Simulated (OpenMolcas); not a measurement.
**C2H3BrO (acetyl bromide), step by step**

We compute the energy (HF/6-31G*), then the energy (CASSCF(2,2)/6-31G*), then the energy (CASPT2(2,2)/6-31G*) of C2H3BrO (acetyl bromide). 

The results are computed with OpenMolcas 26.06.

### 1 The structure to begin with

C2H3BrO: 7 atoms, total charge 0, spin state singlet. SMILES: `CC(=O)Br`. The coordinates come from a GFN2-xTB relaxation.

Bond lengths: C1–C2 1.480 Å, C2–O3 1.177 Å, C2–Br4 1.984 Å, C1–H5 1.088 Å, C1–H6 1.089 Å, C1–H7 1.089 Å. Angles: C1–C2–O3 130.6°, C1–C2–Br4 111.0°, O3–C2–Br4 118.5°, C2–C1–H5 109.9°, C2–C1–H6 109.6°, C2–C1–H7 109.6°, H5–C1–H6 110.1°, H5–C1–H7 110.1°, H6–C1–H7 107.5°.

### 2 The energy at HF/6-31G(d) (RICD fitting, Cartesian functions) (run 1)

The input, input.xyz:

```xyz
7

C      0.315980     0.586790     0.221930
C     -0.342110    -0.726980     0.045430
O     -0.620590    -1.556010     0.833840
Br    -0.787480    -1.047570    -1.860970
H      0.554180     0.743000     1.272290
H     -0.344200     1.376590    -0.134250
H      1.224230     0.624170    -0.378270
```

The input, step1.input:

```
* C2H3BrO Hartree-Fock
>>> EXPORT MOLCAS_PRINT=2

&GATEWAY
 Coord=input.xyz
 Basis=6-31G*
 Group=NoSym
 RICD

&SEWARD

&SCF
 PrOrbitals=1 1
```

The run is started by

```bash
$ export MOLCAS_MEM=1860
$ pymolcas step1.input > step1.log
```

The log of the run:

```text
--- Start Module: gateway ---
[...]
--- Stop Module: gateway /rc=_RC_ALL_IS_WELL_ ---
[...]
--- Start Module: seward ---
[...]
      Basis functions           86
--- Stop Module: seward /rc=_RC_ALL_IS_WELL_ ---
--- Start Module: scf ---
[...]
       Convergence after  12 Iterations
[...]
::    Total SCF energy                              -2724.4503067225
[...]
      Total spin, S                                     0.0000000000
[...]
      Total electronic charge=   58.000000
      Total            charge=   -0.000000
[...]
      Dipole Moment (debye):
      Origin of the operator (angstrom)=   -0.5818   -0.8732   -1.0625
                   X=  1.4482E+00               Y=  2.8569E+00               Z=  4.9200E-01           Total=  3.2406E+00
      Quadrupole Moment (debye*angstrom):
[...]
--- Stop Module: scf /rc=_RC_ALL_IS_WELL_ ---
[...]
```

Run time: 4.5 s. Hardware: 1 thread of Arm Neoverse V2, shared host; peak memory 0.11 GiB.

### 3 The energy at CASSCF(2,2)/6-31G(d) (RICD fitting, Cartesian functions) (run 2)

input.xyz is that of step 2.

The input, step2.input:

```
* C2H3BrO CASSCF
&GATEWAY
Coord
input.xyz
Basis
6-31G*
Group
NoSym
RICD
&SEWARD
&RASSCF
FileOrb
$CurrDir/step1.ScfOrb
Spin
1
Nactel
2 0 0
Inactive
28
Ras2
2
OrbListing
Nothing
```

The run is started by

```bash
$ export MOLCAS_MEM=1860
$ pymolcas step2.input > step2.log
```

The log of the run:

```text
--- Start Module: gateway ---
[...]
--- Stop Module: gateway /rc=_RC_ALL_IS_WELL_ ---
[...]
--- Start Module: seward ---
[...]
      Basis functions           86
--- Stop Module: seward /rc=_RC_ALL_IS_WELL_ ---
--- Start Module: rasscf ---
[...]
      Number of active orbitals                  2
[...]
      Spin quantum number                      0.0
[...]
      Active orbitals                            2
[...]
      Number of CSFs                             3
[...]
      Number of root(s) required                 1
[...]
      Convergence after 55 iterations
[...]
      printout of CI-coefficients larger than  0.05 for root  1
      energy=   -2724.456953
      conf/sym  11     Coeff  Weight
             1  20   0.99780 0.99560
             3  02  -0.06634 0.00440
      Natural orbitals and occupation numbers for root  1
      sym 1:   1.991197   0.008803
      ************************************************************************************************************************
      *                                                    Final results                                                     *
[...]
::    RASSCF root number  1 Total energy:  -2724.45695264
[...]
      Total electronic charge=   58.000000
      Total            charge=   -0.000000
[...]
      Dipole Moment (debye):
      Origin of the operator (angstrom)=   -0.5818   -0.8732   -1.0625
                   X=  1.4450E+00               Y=  2.8495E+00               Z=  4.9475E-01           Total=  3.2331E+00
      Quadrupole Moment (debye*angstrom):
[...]
--- Stop Module: rasscf /rc=_RC_ALL_IS_WELL_ ---
[...]
```

Wall time 11 s (1 thread of Arm Neoverse V2, shared host); peak memory 0.11 GiB.

### 4 A single-point energy at CASPT2(2,2)/6-31G(d) (RICD fitting, Cartesian functions, ipea shift 0.25 Eh, pt2 variant SS) (run 3)

input.xyz is that of step 3.

The input, step3.input:

```
>>> EXPORT MOLCAS_PRINT=2
&gateway
coord = input.xyz
basis = 6-31G*
group = NoSym
ricd
&seward
&rasscf
fileorb = $CurrDir/step2.RasOrb
spin = 1
nactel = 2 0 0
inactive = 28
ras2 = 2
orblisting = Nothing
&caspt2
imaginary = 0.2
```

The run is started by

```bash
$ export MOLCAS_MEM=1860
$ pymolcas step3.input > step3.log
```

The log of the run:

```text
--- Start Module: gateway ---
[...]
--- Stop Module: gateway /rc=_RC_ALL_IS_WELL_ ---
[...]
      Basis functions           86
[...]
--- Start Module: rasscf ---
[...]
      Number of active orbitals                  2
[...]
      Spin quantum number                      0.0
[...]
      Active orbitals                            2
[...]
      Number of CSFs                             3
[...]
      Number of root(s) required                 1
[...]
      Convergence after  4 iterations
[...]
      printout of CI-coefficients larger than  0.05 for root  1
      energy=   -2724.456953
      conf/sym  11     Coeff  Weight
             1  20   0.99780 0.99560
             3  02  -0.06634 0.00440
      Natural orbitals and occupation numbers for root  1
      sym 1:   1.991197   0.008803
      ************************************************************************************************************************
      *                                                    Final results                                                     *
[...]
::    RASSCF root number  1 Total energy:  -2724.45695264
[...]
      Total electronic charge=   58.000000
      Total            charge=   -0.000000
[...]
      Dipole Moment (debye):
      Origin of the operator (angstrom)=   -0.5818   -0.8732   -1.0625
                   X=  1.4450E+00               Y=  2.8495E+00               Z=  4.9477E-01           Total=  3.2331E+00
      Quadrupole Moment (debye*angstrom):
[...]
--- Stop Module: rasscf /rc=_RC_ALL_IS_WELL_ ---
[...]
--- Start Module: caspt2 ---
[...]
      E2 (Variational):          -0.4842631705
      Total energy:           -2724.9412158130
[...]
      Reference weight:           0.85211
[...]
::    CASPT2 Root  1     Total energy:  -2724.94121581
[...]
--- Stop Module: caspt2 /rc=_RC_ALL_IS_WELL_ ---
[...]
```

Wall time 4.5 s (1 thread of Arm Neoverse V2, shared host); peak memory 0.11 GiB.

### 5 What came out

| quantity | value |
| --- | --- |
| run 1, HF/6-31G*: total energy | -2724.45031 Eh |
| run 1, HF/6-31G*: dipole moment | 3.24 D |
| run 1, HF/6-31G*: HOMO energy | -11.35 eV |
| run 1, HF/6-31G*: LUMO energy | 3.47 eV |
| run 1, HF/6-31G*: HOMO–LUMO gap | 14.82 eV |
| run 2, CASSCF(2,2)/6-31G*: total energy | -2724.45695 Eh |
| run 2, CASSCF(2,2)/6-31G*: dipole moment (CASSCF density) | 3.23 D |
| run 3, CASPT2(2,2)/6-31G*: total energy | -2724.94122 Eh |
| run 3, CASPT2(2,2)/6-31G*: dipole moment (CASSCF density) | 3.23 D |

Mulliken charges (run 1, HF/6-31G*) run from -0.57 on C1 to +0.45 on C2; they depend strongly on the basis. Mulliken charges (run 3, CASPT2(2,2)/6-31G*) of the CASSCF density run from -0.57 on C1 to +0.45 on C2; they depend strongly on the basis.
